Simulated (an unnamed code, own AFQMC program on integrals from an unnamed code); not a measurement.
# The selenium atom (triplet): quantum Monte Carlo beside coupled cluster, cc-pVDZ, part 2 of 2

unnamed code, Gaussian basis, and an in-house AFQMC program on its integrals; all values are calculated; cc-pVDZ, frozen cores. Earlier steps stand in the parts before.

## 14. Phaseless AFQMC, CISD trial on UHF

It reads the integrals that the CCSD(T) run on this determinant wrote.

Run with:

```
afqmc ham --method phaseless --trial cisd --walkers 4000 --populations 20 --least-time 60 --time-step 0.005 --steps-per-block 50 --equilibration-blocks 28 --max-blocks 4000 --target-error 9e-05 --factor-cut 1e-05 --start spin_pure --seed 7107 --release-times 0.24,0.5,1,1.5 --release-step 0.02 --release-every 3 --taylor-order 6
```

The log of the run:

```text
orbitals 13  electrons 4 2  factors 69 of 193
reference energy -2399.79712976 Eh
CCSD correlation -0.08710968 Eh in 8 cycles, weight of the determinant in the CISD state 0.9519
energy of the start -2399.884201 Eh
 block  time / (1/Eh)  mean weight  energy / Eh
     1     0.250  0.9999  -2399.883876
     2     0.500  1.0000  -2399.884099
     3     0.750  1.0000  -2399.884391
     4     1.000  0.9999  -2399.884613
     5     1.250  1.0000  -2399.884954
     6     1.500  0.9999  -2399.885071
     7     1.750  1.0001  -2399.885181
     8     2.000  1.0000  -2399.885219
     9     2.250  1.0000  -2399.885298
    10     2.500  1.0000  -2399.885368
    11     2.750  0.9999  -2399.885257
    12     3.000  1.0000  -2399.885284
    13     3.250  1.0000  -2399.885189
    14     3.500  1.0001  -2399.885203
    15     3.750  1.0000  -2399.885257
    16     4.000  1.0000  -2399.885285
    17     4.250  1.0000  -2399.885270
    18     4.500  0.9999  -2399.885220
    19     4.750  1.0000  -2399.885463
    20     5.000  1.0001  -2399.885263
    21     5.250  1.0000  -2399.885372
    22     5.500  1.0001  -2399.885321
    23     5.750  1.0000  -2399.885426
    24     6.000  0.9999  -2399.885281
    25     6.250  0.9998  -2399.885279
    26     6.500  1.0000  -2399.885272
    27     6.750  0.9999  -2399.885361
    28     7.000  1.0001  -2399.885227
    29     7.250  1.0000  -2399.885291
    30     7.500  1.0000  -2399.885358
    31     7.750  0.9998  -2399.885330
    32     8.000  1.0000  -2399.885249
    33     8.250  1.0000  -2399.885208
    34     8.500  1.0000  -2399.885281
    35     8.750  0.9999  -2399.885411
    36     9.000  1.0002  -2399.885281
    37     9.250  1.0001  -2399.885266
    38     9.500  1.0002  -2399.885266
    39     9.750  1.0001  -2399.885363
    40    10.000  0.9999  -2399.885426
    41    10.250  0.9997  -2399.885380
    42    10.500  1.0000  -2399.885358
    43    10.750  1.0001  -2399.885423
    44    11.000  1.0000  -2399.885420
    45    11.250  0.9999  -2399.885320
    46    11.500  1.0001  -2399.885358
    47    11.750  1.0001  -2399.885345
    48    12.000  1.0001  -2399.885394
    49    12.250  0.9999  -2399.885412
    50    12.500  1.0001  -2399.885290
    51    12.750  1.0001  -2399.885254
    52    13.000  0.9999  -2399.885258
    53    13.250  1.0001  -2399.885286
    54    13.500  1.0001  -2399.885272
    55    13.750  0.9999  -2399.885274
    56    14.000  0.9999  -2399.885378
    57    14.250  0.9999  -2399.885454
    58    14.500  1.0000  -2399.885396
    59    14.750  0.9997  -2399.885410
    60    15.000  0.9999  -2399.885313
    61    15.250  1.0002  -2399.885392
    62    15.500  0.9998  -2399.885312
    63    15.750  1.0000  -2399.885298
    64    16.000  0.9999  -2399.885298
    65    16.250  1.0002  -2399.885302
    66    16.500  0.9999  -2399.885392
    67    16.750  1.0000  -2399.885389
    68    17.000  1.0001  -2399.885372
    69    17.250  1.0001  -2399.885177
    70    17.500  0.9999  -2399.885247
    71    17.750  0.9999  -2399.885342
    72    18.000  1.0000  -2399.885329
    73    18.250  1.0000  -2399.885329
    74    18.500  1.0002  -2399.885373
    75    18.750  0.9999  -2399.885197
    76    19.000  0.9998  -2399.885414
    77    19.250  0.9999  -2399.885283
    78    19.500  1.0002  -2399.885253
error from the spread of 20 populations
released: time / (1/Eh)  energy / Eh  error  mean overlap
  0.24  -2399.885342  0.000029  0.9998
  0.50  -2399.885374  0.000021  0.9992
  1.00  -2399.885378  0.000017  0.9995
  1.50  -2399.885422  0.000015  0.9969
energy -2399.885328 +/- 0.000028 Eh
```

Energy -65304.2066 ± 0.0008 eV. Caveats: constraint bias not in the error.

## 15. Phaseless AFQMC, single-determinant trial on UHF

It reads the integrals that the CCSD(T) run on this determinant wrote.

Run with:

```
afqmc ham --method phaseless --trial hf --walkers 4000 --populations 20 --least-time 40 --time-step 0.005 --steps-per-block 20 --equilibration-blocks 112 --max-blocks 4000 --target-error 0.00045 --factor-cut 1e-05 --start spin_pure --seed 6974 --taylor-order 6
```

The log of the run:

```text
orbitals 13  electrons 4 2  factors 69 of 193
reference energy -2399.79712976 Eh
CCSD correlation -0.08710968 Eh in 8 cycles, weight of the determinant in the CISD state 0.9519
energy of the start -2399.797180 Eh
 block  time / (1/Eh)  mean weight  energy / Eh
     1     0.100  1.0003  -2399.811817
     2     0.200  1.0005  -2399.824195
     3     0.300  1.0005  -2399.834175
     4     0.400  1.0006  -2399.843541
     5     0.500  1.0005  -2399.850802
     6     0.600  1.0005  -2399.856291
     7     0.700  1.0003  -2399.860780
     8     0.800  1.0003  -2399.864617
     9     0.900  1.0002  -2399.868451
    10     1.000  1.0003  -2399.870724
    11     1.100  1.0002  -2399.872638
    16     1.600  1.0000  -2399.879246
    21     2.100  0.9999  -2399.881202
    26     2.600  0.9999  -2399.884326
    31     3.100  0.9999  -2399.885091
    36     3.600  1.0000  -2399.884449
    41     4.100  0.9999  -2399.884955
    46     4.600  0.9999  -2399.885312
    51     5.100  0.9998  -2399.885770
    56     5.600  1.0001  -2399.884611
    61     6.100  1.0000  -2399.885386
    66     6.600  0.9998  -2399.886871
    71     7.100  1.0000  -2399.885773
    76     7.600  0.9999  -2399.885140
    81     8.100  0.9999  -2399.884704
    86     8.600  1.0000  -2399.885953
    91     9.100  1.0000  -2399.884998
    96     9.600  0.9998  -2399.885475
   101    10.100  1.0001  -2399.885851
   106    10.600  1.0000  -2399.883450
   111    11.100  1.0001  -2399.881981
   116    11.600  1.0001  -2399.883981
   121    12.100  0.9999  -2399.886391
   126    12.600  1.0001  -2399.883341
   131    13.100  1.0001  -2399.883046
   136    13.600  0.9999  -2399.884050
   141    14.100  0.9999  -2399.883875
   146    14.600  0.9996  -2399.882955
   151    15.100  1.0000  -2399.883633
   156    15.600  1.0000  -2399.883068
   161    16.100  1.0000  -2399.882936
   166    16.600  1.0001  -2399.884790
   171    17.100  0.9999  -2399.884543
   176    17.600  1.0000  -2399.885214
   181    18.100  1.0000  -2399.882998
   186    18.600  0.9999  -2399.882807
   191    19.100  0.9999  -2399.884136
   196    19.600  0.9997  -2399.883171
   201    20.100  1.0001  -2399.883257
   206    20.600  1.0000  -2399.884434
   211    21.100  0.9999  -2399.884490
   216    21.600  1.0001  -2399.884291
   221    22.100  1.0002  -2399.881157
error from the spread of 20 populations
energy -2399.883654 +/- 0.000428 Eh
```

Energy -65304.1611 ± 0.0116 eV. Caveats: constraint bias not in the error.

## 16. AFQMC on the ladder

The full CI on restricted orbitals is not used as the yardstick for these unrestricted rows.

On the UHF determinant, counted from CCSDTQ (a yardstick, not exact):

```csv
level,energy (eV),from CCSDTQ (kcal/mol),statistical error (kcal/mol)
HF,-65301.8066,+55.39,
MP2,-65303.7494,+10.59,
CCSD,-65304.1770,+0.73,
CCSD(T),-65304.2004,+0.19,
CCSDT(Q),-65304.2080,+0.01,
CCSDTQ,-65304.2085,0.00,
"Phaseless AFQMC, CISD trial, step 0.005, 4000 walkers",-65304.2066,+0.04,0.02
"Phaseless AFQMC, single-determinant trial, step 0.005, 4000 walkers",-65304.1611,+1.09,0.27
```

The functionals' totals stand on their own zeros and serve differences with other points: PBE -65337.171 eV; r2SCAN -65346.713 eV; PBE0 -65339.371 eV; B3LYP -65348.076 eV; wB97M-V -65343.539 eV; B2PLYP -65335.642 eV.

## 17. Summary of results

The summary covers parts 1 to 2.

```
                                                    quantity                  value
                                  CCSD(T) on UHF from CCSDTQ         +0.19 kcal/mol
              Phaseless AFQMC, CISD trial on UHF from CCSDTQ  +0.04 ± 0.02 kcal/mol
Phaseless AFQMC, single-determinant trial on UHF from CCSDTQ  +1.09 ± 0.27 kcal/mol
```

What this shows: On UHF the phaseless walk with the CISD trial lies +0.04 kcal/mol from CCSDTQ, within three error bars. A single-determinant trial moves the result by +1.05 kcal/mol. Error bars are statistical and leave out the constraint, the time step and what remains of the start.
